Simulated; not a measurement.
# MoI3: one candidate structure, part 2 of 2

Aim: relax MoI3 from this start, ReO3 type (Pm-3m, No. 221), and see where it ends.

DFT PBE, scalar-relativistic, plane waves, PAW.

## Step 5: Results

This closing draws on all 2 parts. Changes of volume or cell count from the first structure of part 1.

Formation energies count from the elements, computed with the same settings in runs not shown here.

```
                          quantity                                                                      value
                              cell  a = 5.649 Å, b = 5.649 Å, c = 5.649 Å, α = 90.00°, β = 90.00°, γ = 90.00°
                       space group                                                            Pm-3m (No. 221)
                            volume                                                              45.06 Å³/atom
                   gap on the mesh                                                               none (metal)
formation energy from the elements                                                             +0.200 eV/atom
                    largest moment                                                                    2.30 μB
```

**Reading.** The space group stayed Pm-3m, and from the first guess the volume went from 53.66 to 45.06 Å³/atom. The formation energy of +0.20 eV/atom is positive, so the elements lie lower than this structure; another structure of the compound can lie lower. The runs treat I without spin-orbit coupling.

Wall times with 4 atoms in the input: PBE single point, 20 s; PBE cell relaxation (2 runs), 84 s to 4.3 min each. They ran on one thread of Arm Neoverse V1. Launch command: `dft run input.yaml --threads 1 --pin off --max-ram 2560MiB --backend cpu --events-out ev --progress --plain --runs-dir out`. This isn't a like-for-like benchmark. The hosts were shared, and the program was a development build.
